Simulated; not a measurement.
# CrTe2: the cost of one run

Program: an electronic-structure code. Level of theory: DFT PBE+D3(BJ), scalar-relativistic, plane waves, PAW. These are calculated values, not measurements.

6 further runs of the same task are left out: 1 that didn't finish, 5 set aside as unsound or not needed.

### 1 The starting structure

It takes space group P6_3/mmc (No. 194, hexagonal). Conventional cell: a = 3.497 Å, b = 3.497 Å, c = 13.702 Å, α = 90.00°, β = 90.00°, γ = 120.00°. Around Te (site symmetry 3m) lie 3 Mo at 2.72 Å. Around Mo (site symmetry -6m2) lie 6 Te at 2.72 Å.

Coordinates:

```cif
data_structure
_symmetry_space_group_name_H-M 'P6_3/mmc'
_symmetry_Int_Tables_number 194
_cell_length_a 3.4970
_cell_length_b 3.4970
_cell_length_c 13.7023
_cell_angle_alpha 90.000
_cell_angle_beta 90.000
_cell_angle_gamma 120.000
_cell_volume 145.11
loop_
_atom_site_label
_atom_site_type_symbol
_atom_site_symmetry_multiplicity
_atom_site_Wyckoff_symbol
_atom_site_fract_x
_atom_site_fract_y
_atom_site_fract_z
_atom_site_occupancy
Te1 Te 4 f 0.33333 0.66667 0.11736 1
Mo1 Mo 2 d 0.33333 0.66667 0.75000 1
```

It goes back to an entry of the Materials Project, which need not be the stable form.

This cell was relaxed beforehand with the same method: volume 24.19 Å³/atom, gap on the mesh 0.65 eV.

### 2 The substitution Mo → Cr

CrTe2 starts from the relaxed positions of Te2Mo, with all lengths scaled by 0.976, a guess from tabulated radii. Atoms that may carry a moment start with parallel spins.

### 3 Probe: one point at the start (CrTe2)

Input file input.yaml:

```yaml
crystal:
  lattice:
    - [3.4136260064, 0.0, 0.0]
    - [-1.7068130032, 2.9562868405, 0.0]
    - [0.0, 0.0, 13.3757198113]
  atoms:
    - { symbol: Te, position: [0.3333333333, 0.6666666667, 0.1173612646] }
    - { symbol: Te, position: [0.6666666667, 0.3333333333, 0.617429195] }
    - { symbol: Te, position: [0.6666666667, 0.3333333333, 0.8826387354] }
    - { symbol: Te, position: [0.3333333333, 0.6666666667, 0.382570805] }
    - { symbol: Cr, position: [0.3333333333, 0.6666666667, 0.7500342659], spin: 3.0 }
    - { symbol: Cr, position: [0.6666666667, 0.3333333333, 0.2499657341], spin: 3.0 }
basis:
  ecutwfc: 420
kpoints:
  mp_grid: { grid: [6, 6, 2] }
hamiltonian:
  xc: pbe
  dispersion: d3bj
scf:
  occupations: { method: gaussian, width: 0.1 }
  lower_state_search: "off"
output:
  forces: true
  stress: true
  eigenvalues: true
  populations: true
magnetization:
  spin_polarized: true
```

On the command line:

```sh
dft run input.yaml --threads 1 --pin off --max-ram 2560MiB --backend cpu --events-out ev --progress --plain --runs-dir out
```

**Question.** How long does this run take on 1 thread of Intel Xeon Platinum 8488C (Sapphire Rapids), shared host, and how much memory does it need?

About 13 s, with a peak of 0.56 GiB.
